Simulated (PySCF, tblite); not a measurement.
# C4H11GeNS: geometry, infrared bands and NMR shifts

Aim: predict the infrared bands and NMR shifts of C4H11GeNS (`[SH][GeH2][N]1CCCC1`).

The runs use tblite 0.8.0 and PySCF 2.14.0, with density-fitted response routines of our own; the level of theory stands in each step. All values are computed, except where a source is named. Atoms are numbered from 0 throughout.

### 1 Starting geometry

18 atoms, charge 0, multiplicity 1; geometry from: force field or distance geometry start.

Bonds of the start (Å): S0–Ge1 2.25, Ge1–N2 1.87, N2–C3 1.46, C3–C4 1.49, C4–C5 1.53, C5–C6 1.53, C6–N2 1.45, S0–H7 1.41, Ge1–H8 1.53, Ge1–H9 1.53, C3–H10 1.12, C3–H11 1.10, C4–H12 1.10, C4–H13 1.09, C5–H14 1.09, C5–H15 1.11, C6–H16 1.10, C6–H17 1.12.

### 2 Geometry optimisation with GFN2-xTB

Job settings and geometry (Å):

```
{"job": {"kind": "relax", "xc": "GFN2-xTB", "basis": "xTB"}, "charge": 0, "multiplicity": 1}
S      2.872400     1.444000     2.099200
Ge     0.987000     1.480300     0.876400
N      0.541800    -0.317400     0.584600
C     -0.817400    -0.559900     1.057000
C     -1.649500    -0.972300    -0.112600
C     -0.924100    -0.250500    -1.248600
C      0.522400    -0.539200    -0.852400
H      3.661100     0.422000     1.536000
H     -0.137300     2.253800     1.576400
H      1.368800     2.067800    -0.479400
H     -0.743900    -1.358000     1.841000
H     -1.182100     0.393900     1.477300
H     -1.497000    -2.046600    -0.290100
H     -2.700300    -0.682500    -0.042300
H     -1.191200    -0.665500    -2.221500
H     -1.060800     0.851200    -1.173300
H      1.221600     0.114200    -1.393500
H      0.719300    -1.629100    -1.040000
```

On the command line:

```console
OMP_NUM_THREADS=1 python probes_run.py task.json out
```

One launch serves the whole session: the jobs run in the order shown.

Log:

```text
step      E/eV     max force
  0    -606.38085    1.703
  1    -606.52574    1.077
  2    -606.62992    0.790
  3    -606.69071    0.907
  4    -606.75777    0.793
  5    -606.79734    0.375
  6    -606.81742    0.333
  7    -606.82995    0.269
  8    -606.83937    0.281
  9    -606.85009    0.271
 10    -606.86164    0.269
 11    -606.87398    0.286
 12    -606.88564    0.346
 13    -606.89498    0.372
 14    -606.90220    0.261
 15    -606.90835    0.213
 16    -606.91438    0.201
 17    -606.92064    0.267
 18    -606.92671    0.283
 19    -606.93224    0.205
 20    -606.93694    0.168
 21    -606.94094    0.220
 22    -606.94526    0.233
 23    -606.95043    0.194
 24    -606.95584    0.170
 25    -606.96001    0.164
 26    -606.96275    0.126
 27    -606.96480    0.112
 28    -606.96651    0.118
 29    -606.96833    0.113
 30    -606.97056    0.146
 31    -606.97308    0.133
 32    -606.97549    0.118
 33    -606.97754    0.122
 34    -606.97939    0.131
 35    -606.98127    0.151
 36    -606.98312    0.129
 37    -606.98459    0.116
 38    -606.98554    0.083
 39    -606.98621    0.094
 40    -606.98688    0.089
 41    -606.98760    0.053
 42    -606.98808    0.065
 43    -606.98858    0.066
 44    -606.98911    0.059
 45    -606.98962    0.053
 46    -606.98996    0.042
 47    -606.99019    0.046
 48    -606.99045    0.053
 49    -606.99081    0.072
 50    -606.99127    0.076
 51    -606.99176    0.053
 52    -606.99221    0.051
 53    -606.99265    0.050
 54    -606.99308    0.060
 55    -606.99331    0.060
 56    -606.99364    0.039
 57    -606.99381    0.030
 58    -606.99409    0.040
 59    -606.99425    0.039
 60    -606.99450    0.037
 61    -606.99467    0.039
 62    -606.99486    0.039
 63    -606.99506    0.044
 64    -606.99531    0.035
 65    -606.99555    0.033
 66    -606.99575    0.031
 67    -606.99593    0.033
 68    -606.99611    0.036
 69    -606.99633    0.039
 70    -606.99662    0.046
 71    -606.99700    0.048
 72    -606.99754    0.063
 73    -606.99809    0.061
 74    -606.99883    0.061
 75    -607.00018    0.119
 76    -607.00274    0.222
 77    -607.00652    0.338
 78    -607.00745    0.297
 79    -607.01785    0.190
 80    -607.02237    0.121
 81    -607.02590    0.135
 82    -607.02754    0.126
 83    -607.03004    0.121
 84    -607.03186    0.117
 85    -607.03330    0.112
 86    -607.03488    0.113
 87    -607.03656    0.106
 88    -607.03841    0.082
 89    -607.03972    0.080
 90    -607.04056    0.061
 91    -607.04113    0.067
 92    -607.04193    0.066
 93    -607.04289    0.073
 94    -607.04374    0.068
 95    -607.04431    0.061
 96    -607.04478    0.045
 97    -607.04525    0.055
 98    -607.04571    0.050
 99    -607.04613    0.046
100    -607.04652    0.048
101    -607.04696    0.053
102    -607.04750    0.052
103    -607.04821    0.064
104    -607.04902    0.070
105    -607.04970    0.046
106    -607.05007    0.047
107    -607.05028    0.041
108    -607.05050    0.035
109    -607.05083    0.040
110    -607.05115    0.036
111    -607.05136    0.027
112    -607.05148    0.026
113    -607.05160    0.027
114    -607.05177    0.031
115    -607.05201    0.037
116    -607.05232    0.044
117    -607.05267    0.054
118    -607.05310    0.064
119    -607.05369    0.065
120    -607.05455    0.061
121    -607.05542    0.065
122    -607.05616    0.069
123    -607.05681    0.069
124    -607.05773    0.098
125    -607.05895    0.092
126    -607.06053    0.079
127    -607.06164    0.077
128    -607.06223    0.061
129    -607.06256    0.053
130    -607.06285    0.039
131    -607.06321    0.037
132    -607.06336    0.031
133    -607.06348    0.019
134    -607.06354    0.016
135    -607.06359    0.013
136    -607.06364    0.015
137    -607.06369    0.013
138    -607.06374    0.014
139    -607.06377    0.013
140    -607.06380    0.011
141    -607.06383    0.011
142    -607.06385    0.011
143    -607.06388    0.012
144    -607.06391    0.013
145    -607.06395    0.014
146    -607.06400    0.014
147    -607.06405    0.014
148    -607.06410    0.015
149    -607.06414    0.016
150    -607.06421    0.018
151    -607.06431    0.019
152    -607.06442    0.025
153    -607.06452    0.025
154    -607.06460    0.017
155    -607.06465    0.013
156    -607.06469    0.012
157    -607.06471    0.011
158    -607.06472    0.009
```

Hardware: 1 thread of Arm Neoverse N1, shared host.

Step by step: (not every step is listed)

```csv
step,energy from step 0 (eV),largest force (eV/Å)
0,0.0000,1.7026
1,-0.1449,1.0774
2,-0.2491,0.7901
3,-0.3099,0.9069
4,-0.3769,0.7930
5,-0.4165,0.3755
6,-0.4366,0.3329
7,-0.4491,0.2689
8,-0.4585,0.2805
22,-0.5644,0.2326
36,-0.6023,0.1294
50,-0.6104,0.0756
64,-0.6145,0.0346
78,-0.6266,0.2969
92,-0.6611,0.0659
106,-0.6692,0.0468
120,-0.6737,0.0612
134,-0.6827,0.0162
148,-0.6833,0.0151
153,-0.6837,0.0252
154,-0.6838,0.0173
155,-0.6838,0.0128
156,-0.6838,0.0117
157,-0.6839,0.0110
158,-0.6839,0.0095
```

Distances of close pairs at the start and the end, largest changes first:

```
  bond  before (Å)  after (Å)  change (Å)
 S0–H7       1.408      1.325      -0.083
S0–Ge1       2.248      2.199      -0.049
 C3–C4       1.493      1.536      +0.043
Ge1–N2       1.875      1.839      -0.035
C6–H17       1.123      1.096      -0.027
C3–H10       1.121      1.097      -0.025
C5–H15       1.113      1.091      -0.022
C3–H11       1.104      1.091      -0.013
```

The next job starts from the end point, and lists it.

### 3 Harmonic vibrations with GFN2-xTB

Job settings and geometry (Å):

```
{"job": {"kind": "ir", "xc": "GFN2-xTB", "basis": "xTB"}, "charge": 0, "multiplicity": 1}
S      1.841465     1.562086     2.746497
Ge     1.098643     1.608118     0.677614
N      0.732956    -0.136635     0.223958
C     -0.276971    -0.877361     0.961778
C     -1.581084    -0.701240     0.168939
C     -1.104060    -0.422868    -1.267883
C      0.428430    -0.449159    -1.160793
H      2.568592     0.474526     2.534950
H     -0.010762     2.651696     0.647770
H      2.170062     2.015409    -0.309986
H      0.012911    -1.934818     0.974927
H     -0.351865    -0.526224     1.992054
H     -2.207344    -1.589024     0.232994
H     -2.146491     0.146178     0.558776
H     -1.465499    -1.167306    -1.974747
H     -1.438352     0.559437    -1.603438
H      0.917731     0.251025    -1.837858
H      0.802880    -1.457523    -1.371488
```

Log:

```text
mode    cm-1     km/mol
  1      37.0      0.68
  2      67.7      0.06
  3      83.5      0.05
  4     111.3      3.02
  5     163.2     43.06
  6     254.9      5.78
  7     307.4      1.68
  8     399.6     38.13
  9     420.9     74.59
 10     453.6     50.31
 11     551.1     23.44
 12     633.3     30.34
 13     657.6    161.60
 14     668.0     42.94
 15     733.1    153.69
 16     811.4    221.80
 17     827.4      7.84
 18     871.0      1.64
 19     956.6      4.48
 20     975.8     32.30
 21     988.0      0.75
 22    1007.4     54.71
 23    1094.6      0.64
 24    1096.9     11.22
 25    1143.4     36.34
 26    1174.5      4.49
 27    1184.8      6.93
 28    1211.8      2.82
 29    1242.8     12.33
 30    1291.7      2.14
 31    1293.8      1.10
 32    1307.5      1.59
 33    1314.8     20.97
 34    1473.3      0.10
 35    1485.2      0.47
 36    1485.7      0.75
 37    1501.9      2.59
 38    1799.7    300.13
 39    1909.4    420.23
 40    2439.0     94.91
 41    2906.5     27.07
 42    2910.5     82.88
 43    2970.3     17.35
 44    2975.7      7.74
 45    2982.7     54.63
 46    2993.5     84.72
 47    3008.5     29.20
 48    3017.7     63.07
```

Which atoms move in the most intense modes:

```csv
cm⁻¹,km/mol,atoms
658,161.6,"H9 33 %, C6 12 %, N2 12 %, H7 10 %"
733,153.7,"H7 63 %, H8 22 %"
811,221.8,"H9 51 %, H8 44 %"
1800,300.1,H8 92 %
1909,420.2,H9 92 %
2439,94.9,H7 97 %
2910,82.9,H17 84 %
2994,84.7,"H15 47 %, H13 33 %"
```

### 4 Shielding tensors: PBE0/pcSseg-1

Same as in step 3 but for these lines:

```diff
@@ -1,2 +1,2 @@
-{"job": {"kind": "ir", "xc": "GFN2-xTB", "basis": "xTB"}, "charge": 0, "multiplicity": 1}
+{"job": {"kind": "nmr", "xc": "PBE0", "basis": "pcSseg-1"}, "charge": 0, "multiplicity": 1}
 S      1.841465     1.562086     2.746497
```

Method: GIAO PBE0/pcSseg-1 NMR shielding, non-relativistic, gas phase.

Log:

```text
coarse grid: 66768 points
cycle   1  E = -2688.0064735089  dE =  1.144e-01  |g| = 9.374e-01  |ddm| = 3.909e+00
cycle   2  E = -2687.9562297080  dE =  5.024e-02  |g| = 1.038e+00  |ddm| = 1.230e+00
cycle   3  E = -2688.0866066810  dE = -1.304e-01  |g| = 1.508e-01  |ddm| = 8.216e-01
cycle   4  E = -2688.0904081458  dE = -3.801e-03  |g| = 6.990e-02  |ddm| = 1.802e-01
cycle   5  E = -2688.0913793361  dE = -9.712e-04  |g| = 1.104e-02  |ddm| = 7.429e-02
cycle   6  E = -2688.0914083734  dE = -2.904e-05  |g| = 2.382e-03  |ddm| = 1.540e-02
cycle   7  E = -2688.0914098640  dE = -1.491e-06  |g| = 5.055e-04  |ddm| = 3.060e-03
final grid: 139704 points
cycle   8  E = -2688.0913092339  dE = -6.946e-08  |g| = 5.027e-04  |ddm| = 1.905e-03
cycle   9  E = -2688.0913092095  dE =  2.437e-08  |g| = 6.004e-04  |ddm| = 8.678e-04
cycle  10  E = -2688.0913092949  dE = -8.539e-08  |g| = 3.505e-05  |ddm| = 4.699e-04
cycle  11  E = -2688.0913092951  dE = -2.237e-10  |g| = 9.809e-06  |ddm| = 3.749e-05
converged SCF energy = -2688.0913092951

GIAO shielding tensors (ppm)
atom      isotropic    diamagn.    paramagn.     s11        s22        s33       span
  0 S      746.941    1057.121    -310.180    617.999    710.642    912.182    294.182
  1 Ge    1354.905    2757.876   -1402.971   1203.610   1351.042   1510.062    306.451
  2 N      194.467     329.713    -135.246    160.856    192.642    229.902     69.046
  3 C      134.886     246.539    -111.653     99.456    135.364    169.837     70.380
  4 C      160.300     249.843     -89.543    130.868    171.977    178.056     47.188
  5 C      159.055     250.013     -90.958    130.146    169.647    177.372     47.226
  6 C      132.139     246.020    -113.881     95.820    130.573    170.025     74.204
  7 H       31.479      30.312       1.168     23.029     28.802     42.607     19.579
  8 H       26.209      29.300      -3.091     18.892     21.986     37.749     18.857
  9 H       26.638      29.736      -3.097     19.185     22.406     38.323     19.138
 10 H       29.086      30.974      -1.889     22.589     27.587     37.081     14.493
 11 H       28.008      31.582      -3.574     21.687     29.786     32.551     10.864
 12 H       30.053      30.252      -0.199     24.727     27.381     38.051     13.323
 13 H       30.077      31.231      -1.154     25.774     27.761     36.696     10.922
 14 H       30.043      30.256      -0.212     24.824     27.279     38.027     13.203
 15 H       30.164      31.289      -1.126     26.079     27.456     36.957     10.878
 16 H       28.492      31.588      -3.096     23.365     27.842     34.269     10.904
 17 H       28.853      30.713      -1.859     22.231     27.352     36.976     14.745
```

Wall time 89 s (1 thread of Arm Neoverse N1, shared host); peak memory 0.89 GiB.

The references, computed at this level on geometries of the same kind, shield at (ppm): 1H TMS 31.72, 13C TMS 186.9, 15N NH3 267.7, 33S CS2 504, 73Ge GeMe4 1331. Their shielding less the atom's gives the shift. The references are single molecules in the gas phase, so shifts against H2O, NH3, PH3, H3PO4 or CFCl3 are not on the usual liquid scales and can be off by tens of ppm. Atoms listed in one row are averaged.

```
             atoms                                       environment  σ (ppm)  δ (ppm)
            C3, C6                               sp3 CH2 bonded to N    133.5     53.4
            C4, C5                                 sp3 CH2 in a ring    159.7     27.2
            H8, H9            hydrogen on a germanium bonded to N, S    26.42     5.29
H10, H11, H16, H17                hydrogen on an sp3 CH2 bonded to N    28.61     3.11
H12, H13, H14, H15                  hydrogen on an sp3 CH2 in a ring    30.08     1.63
                H7                 hydrogen on a sulfur bonded to Ge    31.48     0.24
                S0                            sulfur bonded to Ge, H      747     -243
               Ge1                     germanium bonded to N, S, 2 H     1355      -24
                N2  nitrogen bonded to 2 C, Ge, in a 5-membered ring    194.5     73.3
```

Charges from the same density, by scheme (e):

```csv
atoms,Mulliken,IAO,Hirshfeld,ESP fit
S0,-0.30,-0.31,-0.15,-0.35
Ge1,0.48,0.68,0.35,0.40
N2,-0.80,-0.48,-0.18,-0.50
"C3, C6",-0.01,-0.15,-0.03,0.08
"C4, C5",-0.24,-0.28,-0.08,-0.07
```

Mayer bond orders: S0–Ge1 1.09, Ge1–N2 0.86, N2–C3 0.95, C3–C4 1.02, C4–C5 1.03, C5–C6 1.02, C6–N2 0.96.

Ring of atoms N2, C3, C4, C5, C6: NICS(0) -6.3, NICS(1) -4.2, NICS(1)zz -6.8 ppm (means of both faces).

The fields below are evaluated on a grid from the run's orbitals.

Frontier orbitals at PBE0/pcSseg-1, with the share of their density that lies nearest to each atom:

```
orbital  energy (eV)                                    lies on
   HOMO        -6.56                            N2 62 %; H8 7 %
   LUMO         0.48  Ge1 19 %; S0 18 %; H8, H9 about 14 % each
```

ELF in a plane through or near 7 of the atoms.

Ten even steps from ' ' (0.00) to '@' (1.00):
```
                                                        
                                                        
                                                        
            ..        ..--::                            
        ..--====::    %%@@@@::      ==**--              
      --++##%%%%**  ..@@@@@@**....++@@@@@@--            
    ::++##%%%%@@%%..  @@@@@@**++==%%@@@@@@++            
  ..++%%%%..==**%%--  ..******@@==--@@@@%%..            
  ::**%%%%::##==##--..  ::--++##--::**==..              
  ::##%%@@**::####::::==++==..::##@@##--..              
  ..++##%%%%%%**..++--::%%##....++::::##@@%%--          
    ::++**++==--::##**..**==..--**--::%%@@@@++          
        ......==::::::..::....--++++++##%%%%--          
            ::@@@@@@##--    ::....::::..::..            
            ++@@@@@@@@==  ..++--                        
            ++@@@@@@@@::    --::                        
              ##@@@@**                                  
                ....                                    
                                                        
                                                        
```
The map spans 12.1 Å across and 9.3 Å up, centred on the molecule. Atoms in the plane (x, y in Å): S0 (-3.5, 0.8), Ge1 (-1.8, -0.6), C4 (1.4, 0.9), C5 (1.7, -0.6), H9 (-2.2, -2.0), H11 (-0.5, 1.9), H12 (2.2, 1.6).

On the surface of density 0.002 e/bohr³ the electrostatic potential runs from -0.96 V near N2 to 1.08 V near H7.

### 5 Summary of results

| quantity | value |
| --- | --- |
| strongest single infrared mode (GFN2-xTB) | 1909 cm⁻¹, 420 km/mol |
| zero-point energy (GFN2-xTB) | 87.5 kcal/mol |
| 13C shifts against TMS (PBE0/pcSseg-1, means over atoms taken as alike) | 53.4, 27.2 ppm |
| 1H shifts against TMS (PBE0/pcSseg-1, means over atoms taken as alike) | 5.29, 3.11, 1.63, 0.24 ppm |
| 33S shifts against CS2 (PBE0/pcSseg-1) | -243 ppm |
| 73Ge shifts against GeMe4 (PBE0/pcSseg-1) | -24 ppm |
| 15N shifts against NH3 (PBE0/pcSseg-1) | 73.3 ppm |
| surface potential, least and greatest | -0.96 V and 1.08 V |

**Reading.** Over 158 steps the energy fell by 0.684 eV; of the close pairs, S0–H7 changed most, 1.408 to 1.325 Å. No mode is imaginary among the 48: a minimum at this level. The strongest single mode, at 1909 cm⁻¹, moves mainly H9. GFN2-xTB is a fitted tight-binding method: band positions and strengths are rough. Its intensities can rank the bands wrongly. Spin-orbit coupling is left out, which matters for shieldings and couplings at and beside the heavy atoms.
